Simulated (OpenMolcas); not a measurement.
# Cm⁴⁺ with 7 ligands (fluoride): CASSCF levels and susceptibility

Aim: the ligand-field states of Cm⁴⁺ in this surrounding, its lowest levels with spin-orbit coupling and its magnetic susceptibility.

Program: OpenMolcas 26.06. Level of theory: state-averaged CASSCF, spin-orbit coupling by RASSI with atomic mean-field integrals. These are calculated values, not measurements, unless marked.

## Step 1: What is computed

```
Species                           : Cm⁴⁺ (curium, Z = 96, 92 electrons)
Basis                             : ANO-RCC-VTZP [9s8p6d4f2g1h], 218 functions with the ligands
Scalar Hamiltonian                : DKH2, point nucleus
Inactive shells                   : 1s 2s 2p 3s 3p 3d 4s 4p 4d 4f 5s 5p 5d 6s 6p of the metal, and all ligand shells
Active space                      : 6 electrons in 7 orbitals (5f)
Some configurations of this space : 5f⁶
Orbitals                          : optimised for the highest spin of each parity, averaged over all roots
```

Outer shells as boxes (Hund's rule):

5f6
```
5f [↑ ][↑ ][↑ ][↑ ][↑ ][↑ ][  ]
```

Cm⁴⁺ is taken with 7 ligands (fluoride) in pentagonal bipyramid coordination (D5h) at 2.34 Å, the axial distance 2.387 Å. A charge of +0.429 e stands 2.4 Å behind each ligand. Ligand basis ANO-RCC-VDZP. The distances are assumed, not relaxed.

```xyz
8

Cm    0.0000    0.0000    0.0000
F     2.3400    0.0000    0.0000
F     0.7231    2.2255    0.0000
F    -1.8931    1.3754    0.0000
F    -1.8931   -1.3754    0.0000
F     0.7231   -2.2255    0.0000
F     0.0000    0.0000    2.3868
F     0.0000    0.0000   -2.3868
```

The work runs as a chain of OpenMolcas steps in one folder; each step below is one input file. Labels, J, g values, rates, χT and fits are worked out afterwards by a script from the matrices that RASSI stores.

## Step 2: Basis and integrals

Contents of a.inp:

```
&GATEWAY
Coord
8

Cm 0.0 0.0 0.0
F 2.340000 0.000000 0.000000
F 0.723100 2.225472 0.000000
F -1.893100 1.375417 0.000000
F -1.893100 -1.375417 0.000000
F 0.723100 -2.225472 0.000000
F 0.000000 0.000000 2.386800
F 0.000000 0.000000 -2.386800
Basis=Cm.ANO-RCC-VTZP,F.ANO-RCC-VDZP
Group=NoSym
NoMove
AngMom=0.0 0.0 0.0
AMFI
RICD
XField
7 Angstrom 0
4.740000 0.000000 0.000000 0.428571
1.464741 4.508008 0.000000 0.428571
-3.834741 2.786101 0.000000 0.428571
-3.834741 -2.786101 0.000000 0.428571
1.464741 -4.508008 0.000000 0.428571
0.000000 0.000000 4.786800 0.428571
0.000000 0.000000 -4.786800 0.428571
&SEWARD
```

The run is started by

```console
$ OMP_NUM_THREADS=1 MOLCAS_MEM=2457 MOLCAS_PROJECT=a pymolcas a.inp > a.log
```

Log:

```text
Basis set label: CM.ANO-RCC...9S8P6D4F2G1H.

      Electronic valence basis set:
      ------------------
      Associated Effective Charge  96.000000 au
      Associated Actual Charge     96.000000 au
      Nuclear Model: Point charge

      Shell  nPrim  nBasis  Cartesian Spherical Contaminant
         s      26       9        X
         p      23       8        X
         d      17       6                 X
         f      13       4                 X
         g       5       2                 X
         h       3       1                 X
                  Relativistic Douglas-Kroll-Hess integrals:
                    - DKH order of Hamiltonian: 2
                    - DKH order of Properties : 0
                  Atomic mean-field integrals
```

## Step 3: CASSCF: septets, 7 roots

Contents of a.inp:

```
&RASSCF
FileOrb=start.orb
Symmetry=1
Spin=7
nActEl=6 0 0
Inactive=78
Ras2=7
CIRoot=7 7 1
SDav=7
CIMx=300
Iter=150 100
PrWF=0.3
OrbListing=Nothing
MaxOrb=0
LevShft=1.0
>>> COPY $Project.JobIph JOB001
```

start.orb holds start orbitals that the driver prepared beforehand, or those of the step before.

Log, shortened:

```text
[...]
      Number of active orbitals                  7
[...]
      Spin quantum number                      3.0
[...]
      Active orbitals                            7
[...]
      Number of CSFs                             7
      Number of root(s) required                 7
[...]
      Convergence after 14 iterations
[...]
      Natural orbitals and occupation numbers for root  1
      sym 1:   0.000000   1.000000   1.000000   1.000000   1.000000   1.000000   1.000000
      Natural orbitals and occupation numbers for root  2
      sym 1:   1.000000   1.000000   1.000000   1.000000   1.000000   1.000000   0.000000
      Natural orbitals and occupation numbers for root  3
      sym 1:   1.000000   1.000000   1.000000   0.000000   1.000000   1.000000   1.000000
::    RASSCF root number  1 Total energy: -31889.28795088
::    RASSCF root number  2 Total energy: -31889.28795088
::    RASSCF root number  3 Total energy: -31889.28544994
::    RASSCF root number  4 Total energy: -31889.28273584
::    RASSCF root number  5 Total energy: -31889.28273584
::    RASSCF root number  6 Total energy: -31889.27971385
::    RASSCF root number  7 Total energy: -31889.27971385
```

## Step 4: CASSCF: quintets, 140 roots

Contents of a.inp:

```
&RASSCF
FileOrb=start.orb
Symmetry=1
Spin=5
nActEl=6 0 0
Inactive=78
Ras2=7
CIRoot=140 140 1
SDav=140
CIMx=300
Iter=150 100
PrWF=0.3
OrbListing=Nothing
MaxOrb=0
CIOnly
LevShft=1.0
>>> COPY $Project.JobIph JOB002
```

Log, shortened:

```text
[...]
      Number of active orbitals                  7
[...]
      Spin quantum number                      2.0
[...]
      Active orbitals                            7
[...]
      Number of CSFs                           140
      Number of root(s) required               140
[...]
      Natural orbitals and occupation numbers for root  1
      sym 1:   0.811668   0.928632   0.913091   0.720918   0.786397   0.947379   0.891915
      Natural orbitals and occupation numbers for root  2
      sym 1:   0.891915   0.928632   0.786397   0.720918   0.913091   0.947379   0.811668
      Natural orbitals and occupation numbers for root  3
      sym 1:   0.731141   0.885570   0.911633   0.874120   0.911587   0.953383   0.732566
::    RASSCF root number  1 Total energy: -31889.19506098
::    RASSCF root number  2 Total energy: -31889.19506098
::    RASSCF root number  3 Total energy: -31889.19409502
[...]
::    RASSCF root number 27 Total energy: -31889.17695164
::    RASSCF root number 28 Total energy: -31889.17626987
::    RASSCF root number 29 Total energy: -31889.17626987
::    RASSCF root number 30 Total energy: -31889.17612976
```

CIOnly: the orbitals of an earlier block are kept, and only the CI is solved.

## Step 5: CASSCF: triplets, 162 roots

Contents of a.inp:

```
&RASSCF
FileOrb=start.orb
Symmetry=1
Spin=3
nActEl=6 0 0
Inactive=78
Ras2=7
CIRoot=162 162 1
SDav=588
CIMx=300
Iter=150 100
PrWF=0.3
OrbListing=Nothing
MaxOrb=0
CIOnly
LevShft=1.0
>>> COPY $Project.JobIph JOB003
```

Log, shortened:

```text
[...]
      Number of active orbitals                  7
[...]
      Spin quantum number                      1.0
[...]
      Active orbitals                            7
[...]
      Number of CSFs                           588
      Number of root(s) required               162
[...]
      Natural orbitals and occupation numbers for root  1
      sym 1:   0.680875   0.969536   1.024377   0.650423   1.024377   0.969536   0.680875
      Natural orbitals and occupation numbers for root  2
      sym 1:   0.679089   0.978196   1.048173   0.624257   0.951425   1.039442   0.679418
      Natural orbitals and occupation numbers for root  3
      sym 1:   0.679418   1.039442   1.048173   0.624257   0.951425   0.978196   0.679089
::    RASSCF root number  1 Total energy: -31889.12028133
::    RASSCF root number  2 Total energy: -31889.12014269
::    RASSCF root number  3 Total energy: -31889.12014269
[...]
::    RASSCF root number 27 Total energy: -31889.11546924
::    RASSCF root number 28 Total energy: -31889.11543571
::    RASSCF root number 29 Total energy: -31889.11462303
::    RASSCF root number 30 Total energy: -31889.11462303
```

CIOnly: the orbitals of an earlier block are kept, and only the CI is solved.

## Step 6: CASSCF: singlets, 162 roots

Contents of a.inp:

```
&RASSCF
FileOrb=start.orb
Symmetry=1
Spin=1
nActEl=6 0 0
Inactive=78
Ras2=7
CIRoot=162 162 1
SDav=490
CIMx=300
Iter=150 100
PrWF=0.3
OrbListing=Nothing
MaxOrb=0
CIOnly
LevShft=1.0
>>> COPY $Project.JobIph JOB004
```

Log, shortened:

```text
[...]
      Number of active orbitals                  7
[...]
      Spin quantum number                      0.0
[...]
      Active orbitals                            7
[...]
      Number of CSFs                           490
      Number of root(s) required               162
[...]
      Natural orbitals and occupation numbers for root  1
      sym 1:   0.589604   1.134257   0.735431   1.081421   0.735426   1.134257   0.589604
      Natural orbitals and occupation numbers for root  2
      sym 1:   0.541333   1.173851   0.988122   1.120281   0.444967   0.991278   0.740169
      Natural orbitals and occupation numbers for root  3
      sym 1:   0.740167   1.120281   0.444969   0.991278   0.988121   1.173851   0.541332
::    RASSCF root number  1 Total energy: -31889.08711679
::    RASSCF root number  2 Total energy: -31889.08705470
::    RASSCF root number  3 Total energy: -31889.08705470
[...]
::    RASSCF root number 27 Total energy: -31889.08091190
::    RASSCF root number 28 Total energy: -31889.08091190
::    RASSCF root number 29 Total energy: -31889.08085675
::    RASSCF root number 30 Total energy: -31889.08085675
```

CIOnly: the orbitals of an earlier block are kept, and only the CI is solved.

## Step 7: State interaction with spin-orbit coupling

Contents of a.inp:

```
&RASSI
NrOfJobIphs=3 7 90 72
1 2 3 4 5 6 7
1 2 3 4 5 6 7 8 9 10 11 12 13 14 15 16 17 18 19 20 21 22 23 24 25 26 27
28 29 30 31 32 33 34 35 36 37 38 39 40 41 42 43 44 45 46 47 48 49 50 51
52 53 54 55 56 57 58 59 60 61 62 63 64 65 66 67 68 69 70 71 72 73 74 75
76 77 78 79 80 81 82 83 84 85 86 87 88 89 90
1 2 3 4 5 6 7 8 9 10 11 12 13 14 15 16 17 18 19 20 21 22 23 24 25 26 27
28 29 30 31 32 33 34 35 36 37 38 39 40 41 42 43 44 45 46 47 48 49 50 51
52 53 54 55 56 57 58 59 60 61 62 63 64 65 66 67 68 69 70 71 72
IphNames
JOB001
JOB002
JOB003
EJob
SpinOrbit
DIPRint=1.0
SOCoupling=1000.0
Subsets=2
Property=9
'ANGMOM' 1 'ANGMOM' 2 'ANGMOM' 3 'MLTPL  1' 1 'MLTPL  1' 2 'MLTPL  1' 3
'AMFI' 1 'AMFI' 2 'AMFI' 3
SOProperty=3
'ANGMOM' 1 'ANGMOM' 2 'ANGMOM' 3
```

The run is started by

```console
$ OMP_NUM_THREADS=1 MOLCAS_MEM=2457 MOLCAS_PROJECT=a pymolcas a.inp > a.log
```

Log:

```text
SPIN-FREE ENERGIES:
  (Shifted by EMIN (a.u.) =     -31889.2879508771)

 SF State       Relative EMIN(au)   Rel lowest level(eV)    D:o, cm**(-1)

     1             0.0000000000        0.0000000000              0.0000
     2             0.0000000000        0.0000000000              0.0000
     3             0.0025009359        0.0680539337            548.8920
     4             0.0052150388        0.1419084351           1144.5687
     5             0.0052150411        0.1419084983           1144.5692
     6             0.0082370239        0.2241408389           1807.8178
     7             0.0082370239        0.2241408389           1807.8178
     8             0.0928900587        2.5276672658          20387.0114
     9             0.0928900592        2.5276672805          20387.0115
    10             0.0938560142        2.5539522548          20599.0141
    11             0.0938560142        2.5539522548          20599.0141
    12             0.0958525445        2.6082806117          21037.2019
    13             0.1010014269        2.7483888394          22167.2509
    14             0.1010743993        2.7503745176          22183.2665
    15             0.1014789486        2.7613828667          22272.0548
    16             0.1014789486        2.7613828667          22272.0548
    17             0.1021238007        2.7789301857          22413.5835
    18             0.1021238007        2.7789301857          22413.5835
    19             0.1039492203        2.8286023847          22814.2168
    20             0.1039492203        2.8286023847          22814.2168
    21             0.1043642603        2.8398961975          22905.3076
    22             0.1043642603        2.8398961975          22905.3076
    23             0.1054905741        2.8705447572          23152.5049
    24             0.1054905741        2.8705447572          23152.5049
    25             0.1061762449        2.8892028111          23302.9922
    26             0.1061762455        2.8892028254          23302.9923
    27             0.1063097402        2.8928354010          23332.2910
    28             0.1075272489        2.9259655030          23599.5033
    29             0.1075272489        2.9259655030          23599.5033
    30             0.1109033866        3.0178348897          24340.4799
    31             0.1109594965        3.0193617177          24352.7946
    32             0.1109594965        3.0193617177          24352.7946
    33             0.1109993928        3.0204473510          24361.5508
    34             0.1109993928        3.0204473510          24361.5508
    35             0.1116811665        3.0389993580          24511.1828
    36             0.1116811665        3.0389993580          24511.1828
    37             0.1118212747        3.0428118969          24541.9330
    38             0.1118212747        3.0428118969          24541.9330
    39             0.1215370791        3.3071924021          26674.3056
    40             0.1216118503        3.3092270297          26690.7160
Eigenvalues of complex Hamiltonian:
   -----------------------------------
  (Shifted by EMIN (a.u.) =     -31889.2879508771)

 SO State       Relative EMIN(au)   Rel lowest level(eV)    D:o, cm**(-1)

     1            -0.0679700854        0.0000000000              0.0000
     2            -0.0580607973        0.2696454675           2174.8374
     3            -0.0551272283        0.3494719452           2818.6813
     4            -0.0551272259        0.3494720116           2818.6819
     5            -0.0428128713        0.6845626696           5521.3703
     6            -0.0407046590        0.7419300509           5984.0694
     7            -0.0407046566        0.7419301139           5984.0699
     8            -0.0401416764        0.7572495863           6107.6298
     9            -0.0401416764        0.7572495867           6107.6298
    10            -0.0279362446        1.0893763045           8786.4124
    11            -0.0279362446        1.0893763047           8786.4124
    12            -0.0275069121        1.1010590389           8880.6401
    13            -0.0275069107        1.1010590777           8880.6404
    14            -0.0273231081        1.1060606007           8920.9804
    15            -0.0273231080        1.1060606021           8920.9804
    16            -0.0272919317        1.1069089524           8927.8228
    17            -0.0186990341        1.3407336080          10813.7458
    18            -0.0186990342        1.3407336071          10813.7458
    19            -0.0165325198        1.3996874667          11289.2408
    20            -0.0165325198        1.3996874666          11289.2408
    21            -0.0160077510        1.4139671528          11404.4142
    22            -0.0160077510        1.4139671531          11404.4142
    23            -0.0148157923        1.4464019997          11666.0189
    24            -0.0148157920        1.4464020104          11666.0190
    25            -0.0145325665        1.4541089672          11728.1798
    26            -0.0085039631        1.6181556237          13051.3053
    27            -0.0084948177        1.6184044823          13053.3125
    28            -0.0078111975        1.6370067346          13203.3497
    29            -0.0078111975        1.6370067345          13203.3497
    30            -0.0073136584        1.6505454635          13312.5470
    31            -0.0073136584        1.6505454636          13312.5470
    32            -0.0063076753        1.6779196588          13533.3347
    33            -0.0063076753        1.6779196588          13533.3347
    34            -0.0046936079        1.7218406704          13887.5816
    35            -0.0046936065        1.7218407077          13887.5819
    36            -0.0044090667        1.7295834306          13950.0312
    37            -0.0023880632        1.7845777389          14393.5902
    38            -0.0023880632        1.7845777390          14393.5902
    39             0.0018776539        1.9006538146          15329.8069
    40             0.0018776564        1.9006538806          15329.8074
    41             0.0018949788        1.9011252484          15333.6092
Weights of the five most important spin-orbit-free states for each spin-orbit state.

 SO State  Total energy (au)           Spin-free states, spin, and weights
 -------------------------------------------------------------------------------------------------------
    1        -0.067970       1 3.0  0.1140    2 3.0  0.1140   10 2.0  0.0768   11 2.0  0.0768    3 3.0  0.0737
    2        -0.058061       1 3.0  0.2645    2 3.0  0.2645   10 2.0  0.1064   11 2.0  0.1064    6 3.0  0.0683
    3        -0.055127       4 3.0  0.1952    3 3.0  0.1497    8 2.0  0.1049    6 3.0  0.0876    7 3.0  0.0876
    4        -0.055127       5 3.0  0.1952    3 3.0  0.1497    9 2.0  0.1049    7 3.0  0.0876    6 3.0  0.0876
    5        -0.042813       1 3.0  0.2337    2 3.0  0.2337    3 3.0  0.1740    4 3.0  0.0923    5 3.0  0.0923
    6        -0.040705       1 3.0  0.1790    2 3.0  0.1790    6 3.0  0.1321    7 3.0  0.1321    5 3.0  0.0798
    7        -0.040705       2 3.0  0.1790    1 3.0  0.1790    7 3.0  0.1321    6 3.0  0.1321    4 3.0  0.0798
    8        -0.040142       3 3.0  0.1950    6 3.0  0.1782    4 3.0  0.1445    5 3.0  0.1445    1 3.0  0.0840
    9        -0.040142       3 3.0  0.1950    7 3.0  0.1782    5 3.0  0.1445    4 3.0  0.1445    2 3.0  0.0840
   10        -0.027936       1 3.0  0.2202    2 3.0  0.2202    3 3.0  0.2070    4 3.0  0.0966    5 3.0  0.0966
   11        -0.027936       2 3.0  0.2202    1 3.0  0.2202    3 3.0  0.2070    4 3.0  0.0966    5 3.0  0.0966
   12        -0.027507       4 3.0  0.2009    7 3.0  0.1616    6 3.0  0.1616    1 3.0  0.1207    2 3.0  0.1207
```

These steps took 6.9 min in all on 1 thread of Arm Neoverse V1, shared host.

Spin-free states:

```
  state  degeneracy  E (cm-1)  free-ion L (%)
 septet           2         0         F (100)
 septet           1       549         F (100)
 septet           2      1145         F (100)
 septet           2      1808         F (100)
quintet           2     20387          D (99)
quintet           2     20599          D (99)
quintet           1     21037         D (100)
quintet           1     22167          L (99)
quintet           1     22183          L (99)
quintet           2     22272         L (100)
quintet           2     22414          L (95)
quintet           2     22814          L (95)
quintet           2     22905         L (100)
quintet           2     23153          L (90)
quintet           2     23303          L (75)
quintet           1     23332          L (66)
quintet           2     23600          G (95)
quintet           1     24340          G (66)
quintet           2     24353         L (100)
quintet           2     24362          G (75)
quintet           2     24511          G (94)
quintet           2     24542          G (90)
quintet           1     26674          H (99)
quintet           1     26691          H (99)
```

With spin-orbit coupling:

```
E (cm-1)  Degeneracy  2S+1     J  abs mJ (%)                g
     0.0           1     7  0.10     0 (100)                 
    2175           1     7  1.05     0 (100)                 
    2819           2     7  1.04     1 (100)   0.00 0.00 2.50
    5521           1     7  2.01     0 (100)                 
    5984           2     7  2.05     1 (100)   0.00 0.00 2.31
    6108           2     7  2.05     2 (100)   0.00 0.00 5.51
    8786           2     7  3.09     2 (100)   0.00 0.00 5.06
    8881           2     7  3.00     1 (100)   0.00 0.00 3.22
    8921           2     7  3.06     3 (100)   0.00 0.00 8.59
    8928           1     7  2.99     0 (100)                 
   10814           2     7  4.03     3 (100)   0.00 0.00 8.68
   11289           2     7  4.16     4 (100)  0.00 0.00 10.89
   11404           2     7  3.94     2 (100)   0.00 0.00 6.78
   11666           2     7  4.00     1 (100)   0.00 0.00 3.42
   11728           1     7  4.02     0 (100)                 
   13051           1     7  5.20     5 (100)                 
   13053           1     7  5.20     5 (100)                 
   13203           2     7  4.93     4 (100)  0.00 0.00 12.20
   13313           2     7  4.96     3 (100)   0.00 0.00 9.36
   13533           2     7  5.01     2 (100)   0.00 0.00 6.82
   13888           2     7  4.99     1 (100)   0.00 0.00 3.62
   13950           1     7  4.99     0 (100)                 
   14394           2     7  5.98     6 (100)  0.00 0.00 17.40
   15330           2     7  5.95     1 (100)   0.00 0.00 2.57
```

The table of states holds 24 of 99 computed; the rest, higher up, is left out. Principal g values are given for doublets only; a zero marks a field direction without first-order Zeeman splitting.

Powder χT (cm³ K/mol): 0.00 at 2 K, 0.00 at 5 K, 0.01 at 10 K, 0.01 at 20 K, 0.03 at 50 K, 0.07 at 100 K, 0.10 at 150 K, 0.13 at 200 K, 0.16 at 250 K, 0.20 at 300 K.

The orbitals of the open shell are 98 to 100 % metal; the Mulliken charge of the metal is +2.84 e.

## Step 8: What came out

| quantity | value |
| --- | --- |
| method | CASSCF |
| spin-free ground state | septet, 2-fold in its orbital part |
| first state of the same spin within the active space | septet at 549 cm⁻¹ |
| lowest level | 1-fold |
| next level | 2174.8 cm⁻¹ |
| χT at 300 K | 0.20 cm³ K/mol |
| effective moment at 300 K | 1.26 μB |

**Reading.** The spin-free ground state (septet) comes to 100 % from free-ion F terms and keeps the highest spin of the shell. The quintets, triplets, singlets rest on orbitals optimised for another spin in at least one step, which raises them against the optimised states. Not all states of the active space went into the spin-orbit step. High states of lower spin are left out of the spin-orbit mixing, so the order of close 5f levels may be wrong. Spin-orbit splittings of 6p shells come out too small at this level. 
